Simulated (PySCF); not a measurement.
# CaSe⁻ under other conditions, part 3 of 4

PySCF 2.14.0; each run moves one setting of the base script, with the edits that it forces.

### Step 5. Electric field -0.01 a.u.

Variant 3 changes electric field: none → -0.01 a.u.; point-group symmetry: on → off.

File input.py:

```python
from pyscf import gto, scf, mcscf, mrpt

mol = gto.M(
    atom='Ca 0 0 0; Se 0 0 2.739',
    basis='sto-3g',
    charge=-1,
    spin=1,
    verbose=4,
)
mf = scf.ROHF(mol)
field = -0.01  # electric field along z, atomic units
h = mf.get_hcore() + field*mol.intor('int1e_r')[2]
mf.get_hcore = lambda *args: h
e_nuc = mol.energy_nuc() - field*mol.atom_charges() @ mol.atom_coords()[:, 2]
mf.energy_nuc = lambda *args: e_nuc
mf = mf.newton()
mf.kernel()
mc = mcscf.CASSCF(mf, 6, 5)
mc.kernel()
mc.analyze()
mrpt.NEVPT(mc).kernel()
mf.dip_moment()
print('orbital energies (hartree):', mf.mo_energy[..., max(0, mol.nelec[1]-3):mol.nelec[0]+3].round(4))
```

The run is started by

```console
$ OMP_NUM_THREADS=1 python input.py
```

The log of the run:

```text
[... 7 set-up lines left out, the same as in an earlier log ...]
[INPUT] symmetry False subgroup None
[... 3 set-up lines left out, the same as in an earlier log ...]
[INPUT]  2 Se     0.000000000000   0.000000000000   2.739000000000 AA    0.000000000000   0.000000000000   5.175959855184 Bohr   0.0
[... 1 set-up line left out, the same as in an earlier log ...]
nuclear repulsion = 131.376598548959
[... 6 set-up lines left out, the same as in an earlier log ...]
******** <class 'pyscf.soscf.newton_ah.SecondOrderROHF'> ********
method = SecondOrderROHF
[... 13 set-up lines left out, the same as in an earlier log ...]
******** <class 'pyscf.scf.rohf.ROHF'> Newton solver flags ********
[... 18 set-up lines left out, the same as in an earlier log ...]
  HOMO = -0.203971340508085  LUMO = 0.0667280526444115  gap/eV = 7.36611
Initial guess E= -3043.23803375259  |g|= 0.309749
macro= 0  E= -3043.40327418401  delta_E= -0.16524  |g|= 0.459858  3 KF 16 JK
macro= 1  E= -3043.45446599799  delta_E= -0.0511918  |g|= 0.067648  3 KF 12 JK
macro= 2  E= -3043.45608685594  delta_E= -0.00162086  |g|= 0.0055572  3 KF 9 JK
macro= 3  E= -3043.45611173894  delta_E= -2.4883e-05  |g|= 0.00140961  2 KF 7 JK
macro= 4  E= -3043.45611432024  delta_E= -2.58131e-06  |g|= 0.000152298  2 KF 8 JK
macro= 5  E= -3043.45611434286  delta_E= -2.26164e-08  |g|= 4.12634e-05  1 KF 6 JK
macro= 6  E= -3043.45611434442  delta_E= -1.55796e-09  |g|= 1.31662e-05  1 KF 3 JK
macro= 7  E= -3043.45611434497  delta_E= -5.56611e-10  |g|= 1.16245e-05  1 KF 3 JK
Canonicalize SCF orbitals
macro X = 8  E=-3043.45611434497  |g|= 1.16245e-05  total 17 KF 73 JK
converged SCF energy = -3043.45611434497

******** <class 'pyscf.mcscf.mc1step.CASSCF'> ********
CAS (3e+2e, 6o), ncore = 25, nvir = 0
max_cycle_macro = 50
max_cycle_micro = 4
conv_tol = 1e-07
conv_tol_grad = None
orbital rotation max_stepsize = 0.02
orbital rotation threshold for CI restart = 0.01
augmented hessian ah_max_cycle = 30
augmented hessian ah_conv_tol = 1e-12
augmented hessian ah_linear dependence = 1e-14
augmented hessian ah_level shift = 1e-08
augmented hessian ah_start_tol = 2.5
augmented hessian ah_start_cycle = 3
augmented hessian ah_grad_trust_region = 3
kf_trust_region = 3
kf_interval = 4
ci_response_space = 4
ci_grad_trust_region = 3
with_dep4 0
natorb = False
canonicalization = True
sorting_mo_energy = False
ao2mo_level = 2
internal_rotation = False
******** <class 'pyscf.fci.direct_spin1.FCISolver'> ********
max. cycles = 50
conv_tol = 1e-08
davidson only = False
linear dependence = 1e-12
level shift = 0.001
max iter space = 12
nroots = 1
pspace_size = 400
spin = None
CASCI E = -3043.47003226535  S^2 = 0.7500000
Set conv_tol_grad to 0.000316228
macro iter   1 ( 15 JK    4 micro), CASSCF E = -3043.46995278148  dE =  7.94838738e-05  S^2 = 0.7500000
               |grad[o]|=0.018  |grad[c]|=0.00957  |ddm|=0.0973  |maxRot[o]|=0.165
macro iter   2 ( 21 JK    4 micro), CASSCF E = -3043.47115992140  dE = -1.20713992e-03  S^2 = 0.7500000
               |grad[o]|=0.0126  |grad[c]|=0.00329  |ddm|=0.0169  |maxRot[o]|=0.048
macro iter   3 ( 20 JK    4 micro), CASSCF E = -3043.47147242132  dE = -3.12499914e-04  S^2 = 0.7500000
               |grad[o]|=0.00805  |grad[c]|=0.00449  |ddm|=0.0334  |maxRot[o]|=0.0263
macro iter   4 ( 21 JK    4 micro), CASSCF E = -3043.47147365510  dE = -1.23377913e-06  S^2 = 0.7500000
               |grad[o]|=0.00672  |grad[c]|=0.00538  |ddm|=0.0204  |maxRot[o]|=0.0134
macro iter   5 ( 21 JK    4 micro), CASSCF E = -3043.47146817545  dE =  5.47964464e-06  S^2 = 0.7500000
               |grad[o]|=0.00695  |grad[c]|=0.00591  |ddm|=0.015  |maxRot[o]|=0.00411
macro iter   6 ( 20 JK    4 micro), CASSCF E = -3043.47234654145  dE = -8.78365993e-04  S^2 = 0.7500000
               |grad[o]|=0.00709  |grad[c]|=0.00156  |ddm|=0.0118  |maxRot[o]|=0.0464
macro iter   7 ( 11 JK    3 micro), CASSCF E = -3043.47264510380  dE = -2.98562353e-04  S^2 = 0.7500000
               |grad[o]|=0.00407  |grad[c]|=0.00157  |ddm|=0.0174  |maxRot[o]|=0.0347
macro iter   8 ( 13 JK    4 micro), CASSCF E = -3043.47270971383  dE = -6.46100289e-05  S^2 = 0.7500000
               |grad[o]|=0.00134  |grad[c]|=0.00456  |ddm|=0.0219  |maxRot[o]|=0.0146
macro iter   9 (  7 JK    2 micro), CASSCF E = -3043.47366671733  dE = -9.57003499e-04  S^2 = 0.7500000
               |grad[o]|=0.00356  |grad[c]|=0.00277  |ddm|= 0.25  |maxRot[o]|=0.0591
macro iter  10 ( 21 JK    4 micro), CASSCF E = -3043.47782680875  dE = -4.16009143e-03  S^2 = 0.7500000
               |grad[o]|=0.015  |grad[c]|=0.0274  |ddm|=0.128  |maxRot[o]|=0.146
macro iter  11 ( 21 JK    4 micro), CASSCF E = -3043.48199756312  dE = -4.17075437e-03  S^2 = 0.7500000
               |grad[o]|=0.0191  |grad[c]|=0.0277  |ddm|=0.281  |maxRot[o]|=0.153
macro iter  12 ( 18 JK    4 micro), CASSCF E = -3043.48471070864  dE = -2.71314552e-03  S^2 = 0.7500000
               |grad[o]|=0.0157  |grad[c]|=0.0176  |ddm|=0.222  |maxRot[o]|=0.126
macro iter  13 ( 19 JK    4 micro), CASSCF E = -3043.48841136861  dE = -3.70065996e-03  S^2 = 0.7500000
               |grad[o]|=0.0138  |grad[c]|=0.00866  |ddm|= 0.11  |maxRot[o]|=0.201
macro iter  14 ( 20 JK    4 micro), CASSCF E = -3043.49044430003  dE = -2.03293142e-03  S^2 = 0.7500000
               |grad[o]|=0.00837  |grad[c]|=0.00686  |ddm|=0.0839  |maxRot[o]|=0.178
macro iter  15 ( 21 JK    4 micro), CASSCF E = -3043.49162697989  dE = -1.18267986e-03  S^2 = 0.7500000
               |grad[o]|=0.00512  |grad[c]|=0.00714  |ddm|=0.0613  |maxRot[o]|=0.159
macro iter  16 ( 19 JK    4 micro), CASSCF E = -3043.49240619275  dE = -7.79212866e-04  S^2 = 0.7500000
               |grad[o]|=0.00342  |grad[c]|=0.00555  |ddm|=0.0546  |maxRot[o]|=0.159
macro iter  17 ( 15 JK    4 micro), CASSCF E = -3043.49276284882  dE = -3.56656071e-04  S^2 = 0.7500000
               |grad[o]|=0.00217  |grad[c]|=0.00403  |ddm|=0.0454  |maxRot[o]|=0.117
macro iter  18 ( 13 JK    4 micro), CASSCF E = -3043.49292986429  dE = -1.67015469e-04  S^2 = 0.7500000
               |grad[o]|=0.00172  |grad[c]|=0.0028  |ddm|=0.0376  |maxRot[o]|=0.0907
macro iter  19 ( 14 JK    4 micro), CASSCF E = -3043.49299268792  dE = -6.28236271e-05  S^2 = 0.7500000
               |grad[o]|=0.00121  |grad[c]|=0.00187  |ddm|=0.0262  |maxRot[o]|=0.0657
macro iter  20 (  9 JK    2 micro), CASSCF E = -3043.49300584868  dE = -1.31607612e-05  S^2 = 0.7500000
               |grad[o]|=0.00076  |grad[c]|=0.000761  |ddm|=0.00793  |maxRot[o]|=0.0302
macro iter  21 (  7 JK    2 micro), CASSCF E = -3043.49300800180  dE = -2.15311957e-06  S^2 = 0.7500000
               |grad[o]|=0.000141  |grad[c]|=0.000291  |ddm|=0.00287  |maxRot[o]|=0.0126
macro iter  22 (  4 JK    1 micro), CASSCF E = -3043.49300826746  dE = -2.65654762e-07  S^2 = 0.7500000
               |grad[o]|=6.15e-05  |grad[c]|=0.00019  |ddm|=0.000438  |maxRot[o]|=0.00316
macro iter  23 (  3 JK    1 micro), CASSCF E = -3043.49300837726  dE = -1.09803750e-07  S^2 = 0.7500000
               |grad[o]|=3.9e-05  |grad[c]|=0.000127  |ddm|=0.000264  |maxRot[o]|=0.00203
macro iter  24 (  1 JK    1 micro), CASSCF E = -3043.49300837986  dE = -2.59888111e-09  S^2 = 0.7500000
               |grad[o]|=1.97e-05  |grad[c]|=3.11e-05  |ddm|=7.6e-05  |maxRot[o]|=    0
1-step CASSCF converged in  24 macro (354 JK  80 micro) steps
CASSCF canonicalization
Density matrix diagonal elements [1.93349479 1.78457034 1.12604992 0.0754464  0.03130232 0.04913624]
CASSCF energy = -3043.49300837986
CASCI E = -3043.49300837986  E(CI) = -2.57684599305230  S^2 = 0.7500000
Natural occ [1.9485582  1.90503546 1.01555799 0.0725747  0.03472874 0.0235449 ]
Natural orbital (expansion on meta-Lowdin AOs) in CAS space
               #1        #2        #3        #4        #5
0 Ca 1s         -0.00000   0.00048  -0.00036   0.00000  -0.00026
0 Ca 2s          0.00000  -0.00322   0.00307  -0.00000   0.00302
0 Ca 3s          0.00000   0.00881   0.00059   0.00000   0.00298
0 Ca 4s          0.00000  -0.77107   0.58358  -0.00000   0.19846
0 Ca 2px         0.00017   0.00000   0.00000   0.00071  -0.00003
0 Ca 2py         0.00061  -0.00000  -0.00000   0.00250   0.00001
0 Ca 2pz         0.00000  -0.00033  -0.00096  -0.00000   0.00352
0 Ca 3px        -0.00630  -0.00007  -0.00003  -0.00776   0.00034
0 Ca 3py        -0.02212   0.00002   0.00001  -0.02725  -0.00010
0 Ca 3pz        -0.00000   0.00796   0.02288   0.00000  -0.02309
0 Ca 4px         0.07920   0.00083   0.00081   0.26189  -0.01102
0 Ca 4py         0.27823  -0.00023  -0.00022   0.92008   0.00314
0 Ca 4pz         0.00001  -0.06296  -0.40229  -0.00000   0.91200
1 Se 1s          0.00000  -0.00007   0.00003  -0.00000   0.00017
1 Se 2s         -0.00000   0.00106  -0.00020   0.00000  -0.00239
1 Se 3s          0.00000  -0.00180   0.00019  -0.00000   0.00498
1 Se 4s         -0.00000   0.10661  -0.10342   0.00000  -0.07324
1 Se 2px         0.00043   0.00001   0.00000  -0.00017   0.00001
1 Se 2py         0.00153  -0.00000  -0.00000  -0.00061  -0.00000
1 Se 2pz        -0.00000   0.00100   0.00107  -0.00000   0.00103
1 Se 3px        -0.00466  -0.00006  -0.00003   0.00214  -0.00007
1 Se 3py        -0.01638   0.00002   0.00001   0.00752   0.00002
1 Se 3pz         0.00000  -0.00981  -0.01138   0.00000  -0.01550
1 Se 4px         0.26195   0.00332   0.00175  -0.07932   0.00224
1 Se 4py         0.92025  -0.00093  -0.00048  -0.27868  -0.00064
1 Se 4pz        -0.00002   0.62437   0.69730  -0.00000   0.34971
1 Se 3dxy       -0.00000  -0.00008  -0.00000  -0.00000   0.00001
1 Se 3dyz       -0.00372   0.00000  -0.00000   0.00639   0.00002
1 Se 3dz^2      -0.00000   0.00414   0.00030   0.00000  -0.01551
1 Se 3dxz       -0.00106  -0.00001   0.00000   0.00182  -0.00007
1 Se 3dx2-y2    -0.00000   0.00013   0.00001  -0.00000  -0.00002
               #6
0 Ca 1s         -0.00000
0 Ca 2s          0.00003
0 Ca 3s          0.00004
0 Ca 4s          0.00220
0 Ca 2px         0.00254
0 Ca 2py        -0.00072
0 Ca 2pz         0.00004
0 Ca 3px        -0.02914
0 Ca 3py         0.00829
0 Ca 3pz        -0.00028
0 Ca 4px         0.94553
0 Ca 4py        -0.26913
0 Ca 4pz         0.01088
1 Se 1s          0.00000
1 Se 2s         -0.00003
1 Se 3s          0.00006
1 Se 4s         -0.00085
1 Se 2px        -0.00043
1 Se 2py         0.00012
1 Se 2pz         0.00001
1 Se 3px         0.00574
1 Se 3py        -0.00164
1 Se 3pz        -0.00017
1 Se 4px        -0.17310
1 Se 4py         0.04927
1 Se 4pz         0.00359
1 Se 3dxy        0.00000
1 Se 3dyz       -0.00182
1 Se 3dz^2      -0.00018
1 Se 3dxz        0.00639
1 Se 3dx2-y2    -0.00000
<mo_coeff-mcscf|mo_coeff-hf>  1      1        1.00000000
<mo_coeff-mcscf|mo_coeff-hf>  2      2        1.00000000
<mo_coeff-mcscf|mo_coeff-hf>  3      3        0.99999996
<mo_coeff-mcscf|mo_coeff-hf>  4      4        0.99999731
<mo_coeff-mcscf|mo_coeff-hf>  5      5        0.46567736
<mo_coeff-mcscf|mo_coeff-hf>  5      6        0.88495457
<mo_coeff-mcscf|mo_coeff-hf>  6      5        0.88495222
<mo_coeff-mcscf|mo_coeff-hf>  6      6       -0.46567616
<mo_coeff-mcscf|mo_coeff-hf>  7      7        0.99999979
<mo_coeff-mcscf|mo_coeff-hf>  8      8        0.77716338
<mo_coeff-mcscf|mo_coeff-hf>  8      9       -0.62929878
<mo_coeff-mcscf|mo_coeff-hf>  9      8        0.62929881
<mo_coeff-mcscf|mo_coeff-hf>  9      9        0.77716341
<mo_coeff-mcscf|mo_coeff-hf>  10     10       0.99999975
<mo_coeff-mcscf|mo_coeff-hf>  11     11       0.99999835
<mo_coeff-mcscf|mo_coeff-hf>  12     12       0.99999298
<mo_coeff-mcscf|mo_coeff-hf>  13     13       0.74811156
<mo_coeff-mcscf|mo_coeff-hf>  13     14       0.66356654
<mo_coeff-mcscf|mo_coeff-hf>  14     13      -0.66356786
<mo_coeff-mcscf|mo_coeff-hf>  14     14       0.74811300
<mo_coeff-mcscf|mo_coeff-hf>  15     15       0.99995796
<mo_coeff-mcscf|mo_coeff-hf>  16     16       0.99512086
<mo_coeff-mcscf|mo_coeff-hf>  17     17       0.76099649
<mo_coeff-mcscf|mo_coeff-hf>  17     18       0.64872764
<mo_coeff-mcscf|mo_coeff-hf>  18     17      -0.64873342
<mo_coeff-mcscf|mo_coeff-hf>  18     18       0.76100311
<mo_coeff-mcscf|mo_coeff-hf>  19     19       0.91858844
<mo_coeff-mcscf|mo_coeff-hf>  20     20       0.91411673
<mo_coeff-mcscf|mo_coeff-hf>  21     21       0.92889582
<mo_coeff-mcscf|mo_coeff-hf>  22     22       0.92880185
<mo_coeff-mcscf|mo_coeff-hf>  23     23       0.99996909
<mo_coeff-mcscf|mo_coeff-hf>  24     24       0.99734416
<mo_coeff-mcscf|mo_coeff-hf>  25     27       0.97400684
<mo_coeff-mcscf|mo_coeff-hf>  26     26       0.95163941
<mo_coeff-mcscf|mo_coeff-hf>  27     25      -0.93538479
<mo_coeff-mcscf|mo_coeff-hf>  28     28       0.96475843
<mo_coeff-mcscf|mo_coeff-hf>  29     29       0.99981184
<mo_coeff-mcscf|mo_coeff-hf>  30     30       0.99785703
<mo_coeff-mcscf|mo_coeff-hf>  31     31       0.99733282
** Largest CI components **
  [alpha occ-orbitals] [beta occ-orbitals]            CI coefficient
  [0 1 2]              [0 1]                           0.865622846942
  [0 1 2]              [0 2]                          -0.356667040243
  [0 1 2]              [0 5]                          -0.133801143048
  [1 2 3]              [0 1]                           0.134944698338
  [0 1 5]              [0 2]                          -0.105324331855
 ** Mulliken pop on meta-lowdin orthogonal AOs  **
 ** Mulliken pop  **
pop of  0 Ca 1s           2.00000
pop of  0 Ca 2s           1.99997
pop of  0 Ca 3s           1.99997
pop of  0 Ca 4s           1.53086
pop of  0 Ca 2px          1.99999
pop of  0 Ca 2py          1.99999
pop of  0 Ca 2pz          1.99997
pop of  0 Ca 3px          1.99820
pop of  0 Ca 3py          1.99841
pop of  0 Ca 3pz          1.99843
pop of  0 Ca 4px          0.10023
pop of  0 Ca 4py          0.22118
pop of  0 Ca 4pz          0.20547
pop of  1 Se 1s           2.00000
pop of  1 Se 2s           1.99999
pop of  1 Se 3s           1.99995
pop of  1 Se 4s           1.97785
pop of  1 Se 2px          2.00000
pop of  1 Se 2py          2.00000
pop of  1 Se 2pz          2.00000
pop of  1 Se 3px          1.99992
pop of  1 Se 3py          1.99987
pop of  1 Se 3pz          1.99939
pop of  1 Se 4px          1.92511
pop of  1 Se 4py          1.80195
pop of  1 Se 4pz          1.24395
pop of  1 Se 3dxy         2.00000
pop of  1 Se 3dyz         1.99991
pop of  1 Se 3dz^2        1.99953
pop of  1 Se 3dxz         1.99991
pop of  1 Se 3dx2-y2      2.00000
 ** Mulliken atomic charges  **
charge of    0Ca =     -0.05267
charge of    1Se =     -0.94733
Mulliken spin population analysis on meta-Lowdin AOs:
 ** Mulliken pop on meta-lowdin orthogonal AOs  **
 ** Mulliken pop  **
pop of  0 Ca 1s           0.00000
pop of  0 Ca 2s           0.00001
pop of  0 Ca 3s           0.00001
pop of  0 Ca 4s           0.28788
pop of  0 Ca 2px          0.00000
pop of  0 Ca 2py          0.00000
pop of  0 Ca 2pz          0.00000
pop of  0 Ca 3px          0.00001
pop of  0 Ca 3py          0.00006
pop of  0 Ca 3pz          0.00049
pop of  0 Ca 4px          0.00297
pop of  0 Ca 4py          0.03661
pop of  0 Ca 4pz          0.16839
pop of  1 Se 1s          -0.00000
pop of  1 Se 2s          -0.00000
pop of  1 Se 3s          -0.00000
pop of  1 Se 4s           0.00792
pop of  1 Se 2px         -0.00000
pop of  1 Se 2py         -0.00000
pop of  1 Se 2pz          0.00000
pop of  1 Se 3px         -0.00000
pop of  1 Se 3py         -0.00001
pop of  1 Se 3pz          0.00016
pop of  1 Se 4px         -0.00234
pop of  1 Se 4py         -0.02894
pop of  1 Se 4pz          0.52681
pop of  1 Se 3dxy         0.00000
pop of  1 Se 3dyz        -0.00000
pop of  1 Se 3dz^2       -0.00001
pop of  1 Se 3dxz        -0.00000
pop of  1 Se 3dx2-y2      0.00000
 ** Mulliken atomic charges  **
charge of    0Ca =     19.50359
charge of    1Se =     33.49641
spop of 0 Ca 1s         0.00000
spop of 0 Ca 2s         0.00001
spop of 0 Ca 3s         0.00001
spop of 0 Ca 4s         0.28788
spop of 0 Ca 2px        0.00000
spop of 0 Ca 2py        0.00000
spop of 0 Ca 2pz        0.00000
spop of 0 Ca 3px        0.00001
spop of 0 Ca 3py        0.00006
spop of 0 Ca 3pz        0.00049
spop of 0 Ca 4px        0.00297
spop of 0 Ca 4py        0.03661
spop of 0 Ca 4pz        0.16839
spop of 1 Se 1s        -0.00000
spop of 1 Se 2s        -0.00000
spop of 1 Se 3s        -0.00000
spop of 1 Se 4s         0.00792
spop of 1 Se 2px       -0.00000
spop of 1 Se 2py       -0.00000
spop of 1 Se 2pz        0.00000
spop of 1 Se 3px       -0.00000
spop of 1 Se 3py       -0.00001
spop of 1 Se 3pz        0.00016
spop of 1 Se 4px       -0.00234
spop of 1 Se 4py       -0.02894
spop of 1 Se 4pz        0.52681
spop of 1 Se 3dxy       0.00000
spop of 1 Se 3dyz      -0.00000
spop of 1 Se 3dz^2     -0.00001
spop of 1 Se 3dxz      -0.00000
spop of 1 Se 3dx2-y2    0.00000
Mulliken atomic spins:
spin of  0Ca =      0.49641
spin of  1Se =      0.50359

******** <class 'pyscf.mrpt.nevpt2.NEVPT'> ********
NEVPT2 (3e+2e, 6o), ncore = 25, nvir = 0
root = 0
Natural occ [1.9485582  1.90503546 1.01555799 0.0725747  0.03472874 0.0235449 ]
Natural orbital (expansion on meta-Lowdin AOs) in CAS space
               #1        #2        #3        #4        #5
0 Ca 1s         -0.00000   0.00048  -0.00036   0.00000  -0.00026
0 Ca 2s          0.00000  -0.00322   0.00307  -0.00000   0.00302
0 Ca 3s          0.00000   0.00881   0.00059   0.00000   0.00298
0 Ca 4s          0.00000  -0.77107   0.58358  -0.00000   0.19846
0 Ca 2px         0.00017   0.00000   0.00000   0.00071  -0.00003
0 Ca 2py         0.00061  -0.00000  -0.00000   0.00250   0.00001
0 Ca 2pz         0.00000  -0.00033  -0.00096  -0.00000   0.00352
0 Ca 3px        -0.00630  -0.00007  -0.00003  -0.00776   0.00034
0 Ca 3py        -0.02212   0.00002   0.00001  -0.02725  -0.00010
0 Ca 3pz        -0.00000   0.00796   0.02288   0.00000  -0.02309
0 Ca 4px         0.07920   0.00083   0.00081   0.26189  -0.01102
0 Ca 4py         0.27823  -0.00023  -0.00022   0.92008   0.00314
0 Ca 4pz         0.00001  -0.06296  -0.40229  -0.00000   0.91200
1 Se 1s          0.00000  -0.00007   0.00003  -0.00000   0.00017
1 Se 2s         -0.00000   0.00106  -0.00020   0.00000  -0.00239
1 Se 3s          0.00000  -0.00180   0.00019  -0.00000   0.00498
1 Se 4s         -0.00000   0.10661  -0.10342   0.00000  -0.07324
1 Se 2px         0.00043   0.00001   0.00000  -0.00017   0.00001
1 Se 2py         0.00153  -0.00000  -0.00000  -0.00061  -0.00000
1 Se 2pz        -0.00000   0.00100   0.00107  -0.00000   0.00103
1 Se 3px        -0.00466  -0.00006  -0.00003   0.00214  -0.00007
1 Se 3py        -0.01638   0.00002   0.00001   0.00752   0.00002
1 Se 3pz         0.00000  -0.00981  -0.01138   0.00000  -0.01550
1 Se 4px         0.26195   0.00332   0.00175  -0.07932   0.00224
1 Se 4py         0.92025  -0.00093  -0.00048  -0.27868  -0.00064
1 Se 4pz        -0.00002   0.62437   0.69730  -0.00000   0.34971
1 Se 3dxy       -0.00000  -0.00008  -0.00000  -0.00000   0.00001
1 Se 3dyz       -0.00372   0.00000  -0.00000   0.00639   0.00002
1 Se 3dz^2      -0.00000   0.00414   0.00030   0.00000  -0.01551
1 Se 3dxz       -0.00106  -0.00001   0.00000   0.00182  -0.00007
1 Se 3dx2-y2    -0.00000   0.00013   0.00001  -0.00000  -0.00002
               #6
0 Ca 1s         -0.00000
0 Ca 2s          0.00003
0 Ca 3s          0.00004
0 Ca 4s          0.00220
0 Ca 2px         0.00254
0 Ca 2py        -0.00072
0 Ca 2pz         0.00004
0 Ca 3px        -0.02914
0 Ca 3py         0.00829
0 Ca 3pz        -0.00028
0 Ca 4px         0.94553
0 Ca 4py        -0.26913
0 Ca 4pz         0.01088
1 Se 1s          0.00000
1 Se 2s         -0.00003
1 Se 3s          0.00006
1 Se 4s         -0.00085
1 Se 2px        -0.00043
1 Se 2py         0.00012
1 Se 2pz         0.00001
1 Se 3px         0.00574
1 Se 3py        -0.00164
1 Se 3pz        -0.00017
1 Se 4px        -0.17310
1 Se 4py         0.04927
1 Se 4pz         0.00359
1 Se 3dxy        0.00000
1 Se 3dyz       -0.00182
1 Se 3dz^2      -0.00018
1 Se 3dxz        0.00639
1 Se 3dx2-y2    -0.00000
<CAS-nat-orb|mo-hf>  26     26       0.97331386
<CAS-nat-orb|mo-hf>  27     25      -0.99145422
<CAS-nat-orb|mo-hf>  28     28       0.99006020
<CAS-nat-orb|mo-hf>  29     29       0.95720962
<CAS-nat-orb|mo-hf>  30     31       0.99583587
<CAS-nat-orb|mo-hf>  31     30       0.95771580
Sr    (-1)',   E = -0.00000000000000
Si    (+1)',   E = -0.00558844666125
Sijrs (0)  ,   E = 0.00000000000000
Sijr  (+1) ,   E = -0.00000000000000
Srsi  (-1) ,   E = -0.00000000000000
Srs   (-2) ,   E = 0.00000000000000
Sij   (+2) ,   E = -0.00423081425326
Sir   (0)' ,   E = -0.00000000000000
Nevpt2 Energy = -0.009819260914516

WARN: System has nonzero charge -1; the dipole moment is origin-dependent.
Location of origin: [0. 0. 0.]

Dipole moment(X, Y, Z, Debye):  0.00000, -0.00000, -11.15205
orbital energies (hartree): [-0.0023  0.0448  0.0448  0.1883  0.4026  0.4026  0.5777]
```

It took 4.4 s on 1 thread of Intel Xeon Platinum 8488C, shared host.

Result: E(SCF) = -3043.456114 Eh, 8 macro-iterations, E(CAS) − E(SCF) = -0.03689 Eh, NEVPT2 = -0.00982 Eh.

Natural occupations of the active orbitals: 1.95, 1.91, 1.02, 0.07, 0.03, 0.02. All lie within 0.1 of a whole number.

[end of part 3 of 4]
